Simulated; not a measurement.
# BrH3SeSi: vertical and adiabatic energies of changing the electron count from a Python script

A script is to give vertical and adiabatic energies of changing the electron count; the system is BrH3SeSi. SMILES: [SeH][SiH2]Br.

Program: an electronic-structure code through its Python package. Level of theory: PBE+D4/def2-SVP. These are calculated values, not measurements.

**1. Starting point**

Bond lengths: Se1–Si2 2.265 Å, Si2–Br3 2.269 Å, Se1–H4 1.573 Å, Si2–H5 1.487 Å, Si2–H6 1.467 Å. Angles: Se1–Si2–Br3 110.4°, Se1–Si2–H5 108.4°, Se1–Si2–H6 109.2°, Br3–Si2–H5 109.7°, Br3–Si2–H6 109.4°, H5–Si2–H6 109.8°, Si2–Se1–H4 87.7°.

The script holds or builds the structure itself.

**2. Script**

adiabatic_brh3sesi.py

```python
"""Vertical and adiabatic ionisation of BrH3SeSi."""

import itertools
import logging
import sys

import dft as az
from ase.data import atomic_numbers, covalent_radii
import numpy as np

logging.basicConfig(stream=sys.stdout, format="%(levelname)s %(message)s")
log = logging.getLogger("run")
log.setLevel(logging.INFO)


def main() -> None:
    mol = (
        az.Crystal.molecule()
        .atom("Se", [-1.224, -1.374, -0.1533])
        .atom("Si", [0.4564, 0.0645, 0.3323])
        .atom("Br", [-0.3076, 2.201, 0.3345])
        .atom("H", [-1.3998, -0.6092, -1.5166])
        .atom("H", [1.5165, -0.0872, -0.6988])
        .atom("H", [1.0007, -0.2591, 1.6557])
    )

    model = (
        mol.calculation()
        .basis(gaussian="def2-SVP")
        .functional("pbe", dispersion="d4")
        .accuracy("medium")
    )
    symbols = [site.symbol for site in mol.cartesian_sites]
    start = np.array([site.position_ang for site in mol.cartesian_sites], dtype=float)
    data = model.relax(force_tolerance=0.01).run(threads=1).report
    end = np.array(data["positions_ang"])

    minimum = az.Crystal.molecule()
    for symbol, place in zip(symbols, end):
        minimum = minimum.atom(symbol, place.tolist())
    ion = (
        minimum.calculation()
        .basis(gaussian="def2-SVP")
        .functional("pbe", dispersion="d4")
        .accuracy("medium")
        .charge(1)
        .spin("collinear", total=1)
    )
    vertical = ion.run(threads=1).report
    settled = ion.relax(force_tolerance=0.01, max_steps=80).run(threads=1).report
    log.info(f"vertical ionisation energy   {vertical['free_energy_ev'] - data['free_energy_ev']:.3f} eV")
    log.info(f"adiabatic, no zero point     {settled['free_energy_ev'] - data['free_energy_ev']:.3f} eV")
    log.info(f"relaxation energy of the ion {vertical['free_energy_ev'] - settled['free_energy_ev']:.3f} eV")
    ionised = np.array(settled["positions_ang"])
    # pairs closer than 1.2 times the sum of covalent radii, before or after
    radius = [covalent_radii[atomic_numbers[s]] for s in symbols]
    span = lambda where, i, j: np.linalg.norm(where[i] - where[j])
    bonded = [(i, j) for i, j in itertools.combinations(range(len(symbols)), 2) if min(span(end, i, j), span(ionised, i, j)) < 1.2 * (radius[i] + radius[j])]
    log.info("pair        before    after (A)")
    for i, j in bonded:
        print(f"{symbols[i]}{i}-{symbols[j]}{j}".ljust(10), f"{span(end, i, j):8.4f} {span(ionised, i, j):8.4f}")


if __name__ == "__main__":
    main()
```

**3. The input behind the calls**

The package turns the script's settings into the engine's input (first run):

```yaml
crystal:
  periodic: [false, false, false]
  atoms:
    - { symbol: Se, position_ang: [-1.224, -1.374, -0.1533] }
    - { symbol: Si, position_ang: [0.4564, 0.0645, 0.3323] }
    - { symbol: Br, position_ang: [-0.3076, 2.201, 0.3345] }
    - { symbol: H, position_ang: [-1.3998, -0.6092, -1.5166] }
    - { symbol: H, position_ang: [1.5165, -0.0872, -0.6988] }
    - { symbol: H, position_ang: [1.0007, -0.2591, 1.6557] }
accuracy: medium
basis:
  gaussian:
    orbitals: def2-SVP
hamiltonian:
  xc: pbe
  dispersion: d4
relax:
  f_tol: 0.01
```

**4. Running it**

Command:

```sh
$ python adiabatic_brh3sesi.py
```

The program printed:

```text
INFO vertical ionisation energy   9.298 eV
INFO adiabatic, no zero point     8.971 eV
INFO relaxation energy of the ion 0.327 eV
INFO pair        before    after (A)
Se0-Si1      2.2877   2.3701
Se0-H3       1.4860   1.4949
Si1-Br2      2.2467   2.2513
Si1-H4       1.4992   1.4901
Si1-H5       1.4986   1.4892
```

It took 83 s on 1 thread of Arm Neoverse V2, shared host; peak memory 0.29 GiB.

**5. Inputs of later runs**

The engine's inputs for the other runs:

Run 2, against run 1:

```diff
@@ -4,6 +4,6 @@
-    - { symbol: Se, position_ang: [-1.224, -1.374, -0.1533] }
-    - { symbol: Si, position_ang: [0.4564, 0.0645, 0.3323] }
-    - { symbol: Br, position_ang: [-0.3076, 2.201, 0.3345] }
-    - { symbol: H, position_ang: [-1.3998, -0.6092, -1.5166] }
-    - { symbol: H, position_ang: [1.5165, -0.0872, -0.6988] }
-    - { symbol: H, position_ang: [1.0007, -0.2591, 1.6557] }
+    - { symbol: Se, position_ang: [-1.2858969448515958, -1.3181576713101872, -0.14672628929407078] }
+    - { symbol: Si, position_ang: [0.4391781089155536, 0.11315910842597156, 0.3104636576718671] }
+    - { symbol: Br, position_ang: [-0.1727331952725667, 2.2720599828201666, 0.4226597485932047] }
+    - { symbol: H, position_ang: [-1.390834482713523, -0.842326111024824, -1.5505834406516115] }
+    - { symbol: H, position_ang: [1.507086979915664, 0.021918883593450768, -0.7377816684408139] }
+    - { symbol: H, position_ang: [0.9453995340064669, -0.31065419250457826, 1.6557679921214246] }
@@ -17,2 +17,4 @@
-relax:
-  f_tol: 0.01
+magnetization:
+  spin_polarized: true
+  initial_magnetization: 1.0
+total_charge: 1.0
```

Run 3, against run 1:

```diff
@@ -4,6 +4,6 @@
-    - { symbol: Se, position_ang: [-1.224, -1.374, -0.1533] }
-    - { symbol: Si, position_ang: [0.4564, 0.0645, 0.3323] }
-    - { symbol: Br, position_ang: [-0.3076, 2.201, 0.3345] }
-    - { symbol: H, position_ang: [-1.3998, -0.6092, -1.5166] }
-    - { symbol: H, position_ang: [1.5165, -0.0872, -0.6988] }
-    - { symbol: H, position_ang: [1.0007, -0.2591, 1.6557] }
+    - { symbol: Se, position_ang: [-1.2858969448515958, -1.3181576713101872, -0.14672628929407078] }
+    - { symbol: Si, position_ang: [0.4391781089155536, 0.11315910842597156, 0.3104636576718671] }
+    - { symbol: Br, position_ang: [-0.1727331952725667, 2.2720599828201666, 0.4226597485932047] }
+    - { symbol: H, position_ang: [-1.390834482713523, -0.842326111024824, -1.5505834406516115] }
+    - { symbol: H, position_ang: [1.507086979915664, 0.021918883593450768, -0.7377816684408139] }
+    - { symbol: H, position_ang: [0.9453995340064669, -0.31065419250457826, 1.6557679921214246] }
@@ -16,0 +17,4 @@
+magnetization:
+  spin_polarized: true
+  initial_magnetization: 1.0
+total_charge: 1.0
@@ -18,0 +23 @@
+  max_steps: 80
```

**6. What each run gave**

The 3 runs, in the order started:

```csv
run,kind of run,system,unpaired or total moment,energy (eV),<S²>,SCF cycles in all,CPU time (s)
1,relaxation,BrH3SeSi,not set,-143280.9029,0.00,82,24
2,single point,"BrH3SeSi, charge +1",1,-143271.6054,0.75,53,9.8
3,relaxation,"BrH3SeSi, charge +1",1,-143271.9321,0.75,128,49
```

Totals carry meaning only in balanced differences at one level of theory.

**7. How the relaxation of run 1 went**

Step by step:

| step | energy from step 1 (eV) | largest force component (eV/Å) |
| --- | --- | --- |
| 1 | 0.0000 | 1.2282 |
| 2 | -0.1035 | 0.2291 |
| 3 | -0.1120 | 0.0862 |
| 4 | -0.1135 | 0.0309 |
| 5 | -0.1156 | 0.1094 |
| 6 | -0.1162 | 0.0089 |
| 7 | -0.1162 | 0.0104 |
| 8 | -0.1163 | 0.0010 |

Step 1 is the start.

Before: Bond lengths: Se1–Si2 2.265 Å, Si2–Br3 2.269 Å, Se1–H4 1.573 Å, Si2–H5 1.487 Å, Si2–H6 1.467 Å. Angles: Se1–Si2–Br3 110.4°, Se1–Si2–H5 108.4°, Se1–Si2–H6 109.2°, Br3–Si2–H5 109.7°, Br3–Si2–H6 109.4°, H5–Si2–H6 109.8°, Si2–Se1–H4 87.7°.

After: Bond lengths: Se1–Si2 2.288 Å, Si2–Br3 2.247 Å, Se1–H4 1.486 Å, Si2–H5 1.499 Å, Si2–H6 1.499 Å. Angles: Se1–Si2–Br3 113.9°, Se1–Si2–H5 111.1°, Se1–Si2–H6 104.9°, Br3–Si2–H5 106.7°, Br3–Si2–H6 108.6°, H5–Si2–H6 111.7°, Si2–Se1–H4 92.4°.

**8. How the relaxation of run 3 went**

The steps of the relaxation:

| step | E - E(step 1) (eV) | largest force component (eV/Å) |
| --- | --- | --- |
| 1 | 0.0000 | 1.5045 |
| 2 | -0.1950 | 0.5370 |
| 3 | -0.2843 | 0.3520 |
| 4 | -0.3109 | 0.1969 |
| 5 | -0.3211 | 0.2217 |
| 6 | -0.3256 | 0.0688 |
| 7 | -0.3267 | 0.0322 |
| 8 | -0.3267 | 0.0029 |

Step 1 is the start.

Before: Bond lengths: Se1–Si2 2.288 Å, Si2–Br3 2.247 Å, Se1–H4 1.486 Å, Si2–H5 1.499 Å, Si2–H6 1.499 Å. Angles: Se1–Si2–Br3 113.9°, Se1–Si2–H5 111.1°, Se1–Si2–H6 104.9°, Br3–Si2–H5 106.7°, Br3–Si2–H6 108.6°, H5–Si2–H6 111.7°, Si2–Se1–H4 92.4°.

After: Bond lengths: Se1–Si2 2.370 Å, Si2–Br3 2.251 Å, Se1–H4 1.495 Å, Si2–H5 1.490 Å, Si2–H6 1.489 Å. Angles: Se1–Si2–Br3 87.3°, Se1–Si2–H5 111.8°, Se1–Si2–H6 108.2°, Br3–Si2–H5 112.9°, Br3–Si2–H6 112.4°, H5–Si2–H6 119.5°, Si2–Se1–H4 92.4°.

**9. Outcome**

| quantity | value |
| --- | --- |
| vertical ionisation energy | 9.298 eV |
| adiabatic ionisation energy, no zero point | 8.971 eV |
| runs compared | 3 |

**Reading.** The ionisation energy is a difference of two total energies at the neutral geometry; letting the ion relax lowers it by 0.33 eV. The dearest, run 3, took some 5 times as long as run 2. Run 1: The relaxation took 7 moves; the largest shift is 0.236 Å, of atom 4 (H). Run 3: After 7 moves the largest shift is 0.424 Å, of atom 3 (Br). These settings explore the input space; basis and method may be short of convergence. The energies are electronic: no zero-point or thermal terms, and the basis set is short of its limit. The product may relax into another structure.
